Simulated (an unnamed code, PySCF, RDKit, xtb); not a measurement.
# Isomers of GaSiNH5F3, a sample narrowed down, part 2 of 2

Which of a sample of isomers of GaSiNH5F3 is the most stable in the gas at 298.15 K, and what are its properties? The sample is small against all isomers, and the most stable one of this formula need not be in it. One structure proposed beforehand is put among the starts (marked given), to see whether the search confirms or beats it.

xtb, the unnamed code and PySCF; isolated molecules. Earlier steps stand in the parts before.

## (10) c845b at MP2/def2-TZVPP

Contents of input.yaml:

```yaml
crystal:
  periodic: [false, false, false]
  atoms:
    - {symbol: F, position_ang: [1.096563, 0.849404, 0.972385]}
    - {symbol: F, position_ang: [-1.301413, -3.084381, -0.749863]}
    - {symbol: F, position_ang: [-0.148118, -2.264437, -2.903217]}
    - {symbol: Ga, position_ang: [-0.251176, -0.265324, 1.395647]}
    - {symbol: N, position_ang: [-0.416920, -0.557653, -0.759789]}
    - {symbol: Si, position_ang: [-0.087117, -2.192580, -1.298229]}
    - {symbol: H, position_ang: [0.263591, -1.665001, 1.885520]}
    - {symbol: H, position_ang: [-1.580019, 0.476042, 1.763701]}
    - {symbol: H, position_ang: [0.341170, 0.116010, -0.923921]}
    - {symbol: H, position_ang: [-1.289817, -0.152998, -1.102510]}
    - {symbol: H, position_ang: [1.221178, -2.654090, -0.820485]}
basis:
  gaussian:
    orbitals: def2-TZVPP
correlation:
  method: mp2
  frozen_orbitals: {Ga: 9, H: 0, F: 1, "N": 1, Si: 5}
```

Started as:

```bash
dft run input.yaml --threads 2 --pin off --max-ram 6090MiB --events-out events.jsonl --progress --plain --runs-dir runs
```

Standard output:

```text
Warning: RAYON_NUM_THREADS=2 ignored (pool sized by the plan → 2); use --threads N
Functional definition: HF
  name "HF"
  exchange = exact_x
  correlation = 0
1749 factors; integrals over basis functions are off by at most 9.4e-4 eV
mean field evaluation 1: about -69880.6065 eV, gradient 5.3e1 eV
mean field evaluation 2: about -69880.8048 eV, gradient 5.4e1 eV
mean field evaluation 4: about -69885.9208 eV, gradient 3.6e0 eV
mean field evaluation 8: about -69885.9904 eV, gradient 3.8e-1 eV
mean field -69885.99068147 eV, -2568.2627871182 hartree, gradient 5.1e-6 eV, S^2 0.000000; 0 other end points of the search recorded, 0 dependent functions left out
18 core orbitals not correlated: weight in the atoms' cores, before any rotation towards them, 1.000 or more for the frozen orbitals, at most 0.000 for the correlated occupied ones
reference -69885.99068147 eV, -2568.2627871182 hartree; 24, 24 occupied and 242, 242 virtual orbitals, 1749 factors
second order -36.20467802 eV of doubles, -0.00000000 eV of singles
Total energy: -69922.19535949 eV, -2569.5932844951 hartree
```

Wall time 18 s (2 threads of Arm Neoverse N1, shared host); peak memory 0.84 GiB.

## (11) c437a at CCSD(T)/def2-SVP

Contents of input.yaml:

```yaml
crystal:
  periodic: [false, false, false]
  atoms:
    - {symbol: F, position_ang: [-0.905388, -1.232616, 1.407350]}
    - {symbol: F, position_ang: [1.429751, -2.478054, 0.006357]}
    - {symbol: F, position_ang: [-1.190765, -2.168919, -1.422383]}
    - {symbol: Ga, position_ang: [-0.127263, -1.680379, -0.116265]}
    - {symbol: "N", position_ang: [0.391939, 0.215657, -0.658812]}
    - {symbol: Si, position_ang: [-0.145317, 1.435340, 0.591721]}
    - {symbol: H, position_ang: [1.406397, 0.219210, -0.795606]}
    - {symbol: H, position_ang: [-0.027961, 0.388043, -1.576323]}
    - {symbol: H, position_ang: [0.566444, 1.108185, 1.847256]}
    - {symbol: H, position_ang: [0.289890, 2.769214, 0.083193]}
    - {symbol: H, position_ang: [-1.622326, 1.367121, 0.654011]}
basis:
  gaussian: {orbitals: def2-SVP}
correlation: {method: ccsd_t, frozen_orbitals: {Ga: 9, H: 0, F: 1, "N": 1, Si: 5}}
```

Started as:

```bash
dft run input.yaml --threads 2 --pin off --max-ram 6090MiB --events-out events.jsonl --progress --plain --runs-dir runs
```

Standard output, shortened:

```text
Warning: RAYON_NUM_THREADS=2 ignored (pool sized by the plan → 2); use --threads N
[... 2 set-up lines as earlier in the session ...]
[...]
1264 factors; integrals over basis functions are off by at most 1.2e-3 eV
[...]
mean field -69863.32871990 eV, -2567.4299753915 hartree, gradient 8.2e-7 eV, S^2 0.000000; 0 other end points of the search recorded, 0 dependent functions left out
18 core orbitals not correlated: weight in the atoms' cores, before any rotation towards them, 1.000 or more for the frozen orbitals, at most 0.000 for the correlated occupied ones
reference -69863.32871990 eV, -2567.4299753915 hartree; 24, 24 occupied and 89, 89 virtual orbitals, 1264 factors
second order -28.65567256 eV of doubles, -0.00000000 eV of singles
cycle   1  -28.41728844 eV  change    2.4e-1 eV  update   1.3e-1
[...]
cycle   9  -29.30694751 eV  change    1.0e-5 eV  update   1.9e-5
perturbative correction -0.59677801 eV, -0.0219311872 hartree
Total energy: -69893.23244542 eV, -2568.5289170348 hartree
```

It took 69 s on 2 threads of Arm Neoverse N1, shared host; peak memory 0.87 GiB.

## (12) Putting it together

Energies in kcal/mol from c845b; G adds the thermal terms to the CCSD(T)/def2-SVP + MP2/def2-TZVPP - MP2/def2-SVP energy.

| label | SMILES | spin | PBE0-D4/def2-SVP | HF/def2-SVP | MP2/def2-SVP | CCSD(T)/def2-SVP + MP2/def2-TZVPP - MP2/def2-SVP | G | share at equilibrium | T1 |
| --- | --- | --- | --- | --- | --- | --- | --- | --- | --- |
| c845b | [F][GaH2-][NH2+][SiH](F)F | singlet | 0.0 | 0.0 | 0.0 | 0.0 | 0.0 | 100.0 % | 0.012 |
| c991c | [F][SiH2]1[NH2][GaH]([F])[F]1 ‡ | singlet | 0.8 | 3.1 | 0.7 | 6.9 | 7.1 | < 0.1 % | 0.012 |
| c190a | [NH3+][Ga@H-]([F])[SiH](F)F | singlet | 2.5 | 7.7 | 7.5 | 8.9 | 9.3 | < 0.1 % | 0.013 |
| c437a | [F][Ga-]([F])([F])[NH2+][SiH3] | singlet | 13.0 | 9.8 | 8.5 | 20.1 | 20.9 | < 0.1 % | 0.013 |

‡ marks the bonded skeleton alone, with all bonds drawn single: no Lewis structure was assigned that passes a check against the bond lengths.

Lowest found: c845b, `[F][GaH2-][NH2+][SiH](F)F`, a singlet. Bond lengths: F1–Ga4 1.799 Å, Ga4–N5 2.181 Å, F2–Si6 1.603 Å, F3–Si6 1.608 Å, N5–Si6 1.753 Å, Ga4–H7 1.570 Å, Ga4–H8 1.566 Å, N5–H9 1.027 Å, N5–H10 1.021 Å, Si6–H11 1.467 Å. Some angles: F1–Ga4–N5 84.7°, Ga4–N5–Si6 114.5°, F2–Si6–F3 106.7°, F2–Si6–N5 105.7°, F3–Si6–N5 110.0°, F1–Ga4–H7 112.3°, F1–Ga4–H8 113.4°, N5–Ga4–H7 102.3°, N5–Ga4–H8 103.4°, Ga4–N5–H9 90.8°.

```xyz
11

F     1.0966    0.8494    0.9724
F    -1.3014   -3.0844   -0.7499
F    -0.1481   -2.2644   -2.9032
Ga   -0.2512   -0.2653    1.3956
N    -0.4169   -0.5577   -0.7598
Si   -0.0871   -2.1926   -1.2982
H     0.2636   -1.6650    1.8855
H    -1.5800    0.4760    1.7637
H     0.3412    0.1160   -0.9239
H    -1.2898   -0.1530   -1.1025
H     1.2212   -2.6541   -0.8205
```

## (13) Density, orbitals and dipole (PBE0/def2-SVPD)

Contents of input.yaml:

```yaml
crystal:
  periodic: [false, false, false]
  atoms:
    - {symbol: F, position_ang: [1.096563, 0.849404, 0.972385]}
    - {symbol: F, position_ang: [-1.301413, -3.084381, -0.749863]}
    - {symbol: F, position_ang: [-0.148118, -2.264437, -2.903217]}
    - {symbol: Ga, position_ang: [-0.251176, -0.265324, 1.395647]}
    - {symbol: N, position_ang: [-0.416920, -0.557653, -0.759789]}
    - {symbol: Si, position_ang: [-0.087117, -2.192580, -1.298229]}
    - {symbol: H, position_ang: [0.263591, -1.665001, 1.885520]}
    - {symbol: H, position_ang: [-1.580019, 0.476042, 1.763701]}
    - {symbol: H, position_ang: [0.341170, 0.116010, -0.923921]}
    - {symbol: H, position_ang: [-1.289817, -0.152998, -1.102510]}
    - {symbol: H, position_ang: [1.221178, -2.654090, -0.820485]}
basis:
  gaussian: {orbitals: def2-SVPD}
output: {forces: true, orbitals: {seedname: orbitals}}
hamiltonian: {xc: pbe0}
```

Started as:

```bash
dft run input.yaml --threads 2 --pin off --max-ram 6090MiB --events-out events.jsonl --progress --plain --runs-dir runs
```

Standard output, shortened:

```text
Warning: RAYON_NUM_THREADS=2 ignored (pool sized by the plan → 2); use --threads N
[... 2 set-up lines as earlier in the session ...]
[...]
1845 factors; integrals over basis functions are off by at most 1.1e-3 eV
[...]
mean field -69947.69791408 eV, -2570.5304860898 hartree, gradient 2.7e-5 eV, S^2 0.000000; 0 other end points of the search recorded, 0 dependent functions left out
[...]
reference -69947.69795739 eV, -2570.5304876815 hartree; 42, 42 occupied and 149, 149 virtual orbitals, 1845 factors
Total energy: -69947.69795739 eV, -2570.5304876815 hartree
Atom 0 at     1.096563     0.849404     0.972385 Å, force     0.285688     0.228519    -0.074749 eV/Å
Atom 1 at    -1.301413    -3.084381    -0.749863 Å, force    -0.239188    -0.212623     0.090040 eV/Å
Atom 2 at    -0.148118    -2.264437    -2.903217 Å, force    -0.010320    -0.047548    -0.331063 eV/Å
Atom 3 at    -0.251176    -0.265324     1.395647 Å, force    -0.318483    -0.247499     0.118094 eV/Å
Atom 4 at    -0.416920    -0.557653    -0.759789 Å, force    -0.011160     0.108301    -0.034140 eV/Å
Atom 5 at    -0.087117    -2.192580    -1.298229 Å, force     0.248319     0.310410     0.244960 eV/Å
Atom 6 at     0.263591    -1.665001     1.885520 Å, force    -0.017532     0.038500    -0.005793 eV/Å
Atom 7 at    -1.580019     0.476042     1.763701 Å, force     0.048444    -0.027296    -0.001190 eV/Å
Atom 8 at     0.341170     0.116010    -0.923921 Å, force    -0.076583    -0.062825    -0.042329 eV/Å
Atom 9 at    -1.289817    -0.152998    -1.102510 Å, force     0.085196    -0.046477     0.035790 eV/Å
Atom 10 at     1.221178    -2.654090    -0.820485 Å, force     0.005619    -0.041462     0.000380 eV/Å
Dipole moment:    -0.193658    -0.163103    -0.465058 e Å
```

It took 16 s on 2 threads of Arm Neoverse N1, shared host; peak memory 0.65 GiB.

## (14) Electronic excitations (TD-CAM-B3LYP/def2-SVPD)

An in-house driver calls PySCF's response routines at TD-CAM-B3LYP/def2-SVPD; it has no typed input.

Standard output:

```text
coarse grid: 47208 points
cycle   1  E = -2571.1189038387  dE = -2.578e-01  |g| = 1.018e+00  |ddm| = 4.254e+00
cycle   2  E = -2570.9829412806  dE =  1.360e-01  |g| = 1.447e+00  |ddm| = 2.064e+00
cycle   3  E = -2571.2939649145  dE = -3.110e-01  |g| = 1.135e-01  |ddm| = 1.091e+00
cycle   4  E = -2571.2957566324  dE = -1.792e-03  |g| = 5.219e-02  |ddm| = 1.405e-01
cycle   5  E = -2571.2961866148  dE = -4.300e-04  |g| = 7.833e-03  |ddm| = 4.903e-02
cycle   6  E = -2571.2961983802  dE = -1.177e-05  |g| = 2.839e-03  |ddm| = 1.658e-02
cycle   7  E = -2571.2961995807  dE = -1.201e-06  |g| = 9.053e-04  |ddm| = 3.517e-03
final grid: 97880 points
cycle   8  E = -2571.2960580778  dE = -3.785e-08  |g| = 1.096e-03  |ddm| = 3.142e-03
cycle   9  E = -2571.2960579668  dE =  1.109e-07  |g| = 1.414e-03  |ddm| = 2.066e-03
cycle  10  E = -2571.2960582510  dE = -2.842e-07  |g| = 5.309e-05  |ddm| = 1.099e-03
cycle  11  E = -2571.2960582515  dE = -4.570e-10  |g| = 2.055e-05  |ddm| = 6.166e-05
converged SCF energy = -2571.2960582515

Static polarisability (au): isotropic 61.955, principal 56.468 60.160 69.238

Singlet excitations
state   eV       nm        f      main configurations
  1   7.0293    176.4   0.00523   H->L 0.47, H->L+2 0.28, H->L+1 0.13
  2   7.5742    163.7   0.01921   H->L+1 0.53, H->L 0.27, H->L+4 0.13
  3   7.9892    155.2   0.14340   H->L+3 0.83
  4   8.2602    150.1   0.05379   H->L+2 0.44, H->L 0.18, H-1->L 0.12
  5   8.3855    147.9   0.26919   H-1->L 0.64, H->L+2 0.11
  6   8.5819    144.5   0.05023   H->L+4 0.46, H->L+1 0.17, H-1->L+1 0.15
  7   8.6893    142.7   0.01592   H-1->L+1 0.47, H-1->L+2 0.13, H->L+4 0.13
  8   8.9896    137.9   0.04952   H->L+5 0.77

Triplet excitations (Tamm-Dancoff, eV): 6.5488 7.1587 7.3252
```

The roots found:

| excited state | energy (eV) | strength |
| --- | --- | --- |
| 1 | 7.029 | 0.0052 |
| 2 | 7.574 | 0.0192 |
| 3 | 7.989 | 0.1434 |
| 4 | 8.260 | 0.0538 |
| 5 | 8.386 | 0.2692 |
| 6 | 8.582 | 0.0502 |
| 7 | 8.689 | 0.0159 |
| 8 | 8.990 | 0.0495 |

## (15) NMR shieldings (GIAO PBE0/pcSseg-1)

An in-house driver calls PySCF's response routines at GIAO PBE0/pcSseg-1; it has no typed input.

Standard output:

```text
coarse grid: 47208 points
cycle   1  E = -2570.6690097577  dE = -2.456e-01  |g| = 1.324e+00  |ddm| = 3.034e+00
cycle   2  E = -2570.3483095017  dE =  3.207e-01  |g| = 1.992e+00  |ddm| = 1.927e+00
cycle   3  E = -2570.8664572700  dE = -5.181e-01  |g| = 2.502e-01  |ddm| = 1.364e+00
cycle   4  E = -2570.8749280061  dE = -8.471e-03  |g| = 8.040e-02  |ddm| = 1.863e-01
cycle   5  E = -2570.8757388006  dE = -8.108e-04  |g| = 1.257e-02  |ddm| = 4.967e-02
cycle   6  E = -2570.8757623275  dE = -2.353e-05  |g| = 4.571e-03  |ddm| = 9.625e-03
cycle   7  E = -2570.8757648760  dE = -2.548e-06  |g| = 8.569e-04  |ddm| = 2.804e-03
final grid: 97880 points
cycle   8  E = -2570.8756450618  dE = -7.046e-08  |g| = 1.043e-03  |ddm| = 1.680e-03
cycle   9  E = -2570.8756449525  dE =  1.093e-07  |g| = 1.423e-03  |ddm| = 1.357e-03
cycle  10  E = -2570.8756451949  dE = -2.424e-07  |g| = 9.246e-05  |ddm| = 7.582e-04
cycle  11  E = -2570.8756451962  dE = -1.245e-09  |g| = 3.006e-05  |ddm| = 7.295e-05
cycle  12  E = -2570.8756451963  dE = -1.273e-10  |g| = 3.227e-06  |ddm| = 1.840e-05
converged SCF energy = -2570.8756451963

GIAO shielding tensors (ppm)
atom      isotropic    diamagn.    paramagn.     s11        s22        s33       span
  0 F      366.854     479.704    -112.849    258.020    373.040    469.504    211.484
  1 F      331.881     466.246    -134.365    270.705    332.067    392.872    122.167
  2 F      308.750     466.489    -157.739    243.739    303.811    378.700    134.962
  3 Ga    1513.527    2639.196   -1125.669   1300.646   1501.514   1738.422    437.775
  4 N      212.618     328.117    -115.500    190.425    214.092    233.337     42.912
  5 Si     387.309     876.131    -488.822    374.395    381.429    406.102     31.707
  6 H       26.635      29.205      -2.570     20.215     23.026     36.663     16.448
  7 H       26.608      28.713      -2.105     20.409     21.620     37.794     17.385
  8 H       28.656      33.663      -5.007     20.939     27.354     37.674     16.735
  9 H       28.834      32.669      -3.835     22.486     25.866     38.150     15.665
 10 H       26.307      28.121      -1.815     22.365     24.691     31.864      9.498
```

Isotropic shieldings (absolute, not shifts):

| atoms | shielding (ppm) |
| --- | --- |
| F1 | 366.9 |
| F2 | 331.9 |
| F3 | 308.7 |
| Ga4 | 1513.5 |
| N5 | 212.6 |
| Si6 | 387.3 |
| H7 | 26.63 |
| H8 | 26.61 |
| H9 | 28.66 |
| H10 | 28.83 |
| H11 | 26.31 |

## (16) The cation at the same geometry (PBE0/def2-SVPD)

input.yaml: that of step 13 with these lines changed.

```diff
@@ -15,4 +15,9 @@
 basis:
-  gaussian: {orbitals: def2-SVPD}
-output: {forces: true, orbitals: {seedname: orbitals}}
-hamiltonian: {xc: pbe0}
+  gaussian:
+    orbitals: def2-SVPD
+total_charge: 1
+magnetization:
+  spin_polarized: true
+  initial_magnetization: 1
+hamiltonian:
+  xc: pbe0
```

Started as:

```bash
dft run input.yaml --threads 2 --pin off --max-ram 6090MiB --events-out events.jsonl --progress --plain --runs-dir runs
```

Standard output:

```text
Warning: RAYON_NUM_THREADS=2 ignored (pool sized by the plan → 2); use --threads N
[... 2 set-up lines as earlier in the session ...]
  parameter a = 0.25
  parameter kappa = 0.804
  parameter beta = 0.06672455060314922
  exchange = (1 - a)*pbe_x(kappa = kappa, mu = beta*pi^2/3) + a*exact_x
  correlation = pbe_c(beta = beta)
1745 factors; their error is unknown
mean field evaluation 1: about -69919.2737 eV, gradient 7.2e1 eV
mean field evaluation 2: about -69853.8051 eV, gradient 1.5e2 eV
mean field evaluation 4: about -69936.4127 eV, gradient 9.5e0 eV
mean field evaluation 8: about -69936.7246 eV, gradient 1.5e-1 eV
mean field evaluation 16: about -69937.0470 eV, gradient 3.5e-3 eV
mean field evaluation 32: about -69936.1825 eV, gradient 7.7e0 eV
mean field -69937.04702882 eV, -2570.1390732759 hartree, gradient 3.8e-5 eV, S^2 0.768174; 2 other end points of the search recorded, 0 dependent functions left out
reference -69937.04707353 eV, -2570.1390749191 hartree; 42, 41 occupied and 149, 150 virtual orbitals, 1745 factors
Total energy: -69937.04707353 eV, -2570.1390749191 hartree
```

It took 36 s on 2 threads of Arm Neoverse N1, shared host; peak memory 0.92 GiB.

Difference from the parent: 10.65 eV.

## (17) The anion at the same geometry (PBE0/def2-SVPD)

input.yaml: that of step 16 with these lines changed.

```diff
@@ -7,3 +7,3 @@
     - {symbol: Ga, position_ang: [-0.251176, -0.265324, 1.395647]}
-    - {symbol: N, position_ang: [-0.416920, -0.557653, -0.759789]}
+    - {symbol: "N", position_ang: [-0.416920, -0.557653, -0.759789]}
     - {symbol: Si, position_ang: [-0.087117, -2.192580, -1.298229]}
@@ -17,3 +17,4 @@
     orbitals: def2-SVPD
-total_charge: 1
+hamiltonian:
+  xc: pbe0
 magnetization:
@@ -21,3 +22,4 @@
   initial_magnetization: 1
-hamiltonian:
-  xc: pbe0
+scf:
+  lower_state_search: off
+total_charge: -1
```

Started as:

```bash
dft run input.yaml --threads 2 --pin off --max-ram 6090MiB --events-out events.jsonl --progress --plain --runs-dir runs
```

Standard output, shortened:

```text
Warning: RAYON_NUM_THREADS=2 ignored (pool sized by the plan → 2); use --threads N
[... 2 set-up lines as earlier in the session ...]
[...]
1745 factors; their error is unknown
[...]
mean field -69946.79783830 eV, -2570.4974089152 hartree, gradient 6.2e-6 eV, S^2 0.750551; 0 other end points of the search recorded, 0 dependent functions left out
reference -69946.79788606 eV, -2570.4974106703 hartree; 43, 42 occupied and 148, 149 virtual orbitals, 1745 factors
Total energy: -69946.79788606 eV, -2570.4974106703 hartree
Checks for a lower state left out: stability, starts, cluster_reference, orbital_swaps, neighbouring_geometries, increment
```

Wall time 26 s (2 threads of Arm Neoverse N1, shared host); peak memory 0.8 GiB.

Parent less the species with the added electron: -0.90 eV. In this basis the extra electron isn't bound at this geometry, so the number hangs on the basis; a diffuse state bound by the dipole can't be described by it.

## (18) The triplet at the same geometry (PBE0/def2-SVPD)

input.yaml: that of step 17 with these lines changed.

```diff
@@ -17,9 +17,6 @@
     orbitals: def2-SVPD
+magnetization:
+  spin_polarized: true
+  initial_magnetization: 2
 hamiltonian:
   xc: pbe0
-magnetization:
-  spin_polarized: true
-  initial_magnetization: 1
-scf:
-  lower_state_search: off
-total_charge: -1
```

Started as:

```bash
dft run input.yaml --threads 2 --pin off --max-ram 6090MiB --events-out events.jsonl --progress --plain --runs-dir runs
```

Standard output, shortened:

```text
Warning: RAYON_NUM_THREADS=2 ignored (pool sized by the plan → 2); use --threads N
[... 7 set-up lines as earlier in the session ...]
1745 factors; their error is unknown
mean field evaluation 1: about -69931.0249 eV, gradient 5.2e1 eV
mean field evaluation 2: about -69899.0143 eV, gradient 1.0e2 eV
mean field evaluation 4: about -69940.6086 eV, gradient 7.2e0 eV
mean field evaluation 8: about -69940.8466 eV, gradient 2.6e-1 eV
mean field evaluation 16: about -69941.1731 eV, gradient 7.7e-3 eV
mean field evaluation 32: about -69941.1731 eV, gradient 5.7e-5 eV
mean field -69941.17313995 eV, -2570.2907050632 hartree, gradient 1.5e-5 eV, S^2 2.012783; 7 other end points of the search recorded, 0 dependent functions left out
reference -69941.17319129 eV, -2570.2907069500 hartree; 43, 41 occupied and 148, 150 virtual orbitals, 1745 factors
Total energy: -69941.17319129 eV, -2570.2907069500 hartree
```

It took 57 s on 2 threads of Arm Neoverse N1, shared host; peak memory 0.93 GiB.

It lies 6.52 eV above the singlet.

## (19) What came out

What follows sums up all 2 parts.

| quantity | value |
| --- | --- |
| lowest structure found | [F][GaH2-][NH2+][SiH](F)F, singlet |
| next finalist | [F][SiH2]1[NH2][GaH]([F])[F]1 ‡, singlet, 7.1 kcal/mol higher in G |
| share at equilibrium, among the finalists | 100.0 % |
| funnel | 14 starts, 12 minima at GFN2-xTB from these starts (14 with those found later), 11 screening runs, 5 relaxed, 4 ranked |
| dipole moment (PBE0/def2-SVPD) | 2.54 D |
| HOMO energy (PBE0/def2-SVPD) | -8.34 eV |
| LUMO energy (PBE0/def2-SVPD) | -0.36 eV |
| HOMO–LUMO gap (PBE0/def2-SVPD) | 7.99 eV |
| lowest excitation (TD-CAM-B3LYP/def2-SVPD) | 7.03 eV (f = 0.005) |
| strongest of the states computed, same level | 8.39 eV (f = 0.269) |
| lowest triplet excitation, same level, Tamm-Dancoff | 6.55 eV |
| vertical ionisation energy | 10.65 eV |
| vertical electron affinity | -0.90 eV (unbound: the value depends on the basis) |
| vertical triplet less singlet | +6.52 eV |

**Reading.** `[F][GaH2-][NH2+][SiH](F)F` comes out lowest. The margin of 7.1 kcal/mol over the next finalist is beyond the usual error of the last level; it says nothing of structures that weren't ranked. PBE0-D4/def2-SVP, HF/def2-SVP and MP2/def2-SVP already put its bonding pattern lowest among the structures in one piece. The search beats the structure proposed beforehand. The search is not exhaustive (a finite list of starts, one conformer a finalist), so a lower isomer can't be ruled out. Only 10 drawn patterns were tried, so whole families of isomers are missing, and the result ranks this sample alone. The lowest isomer need not be the one that is made and kept in a bottle, which depends on barriers.

‡ marks the bonded skeleton alone, with all bonds drawn single: no Lewis structure was assigned that passes a check against the bond lengths.
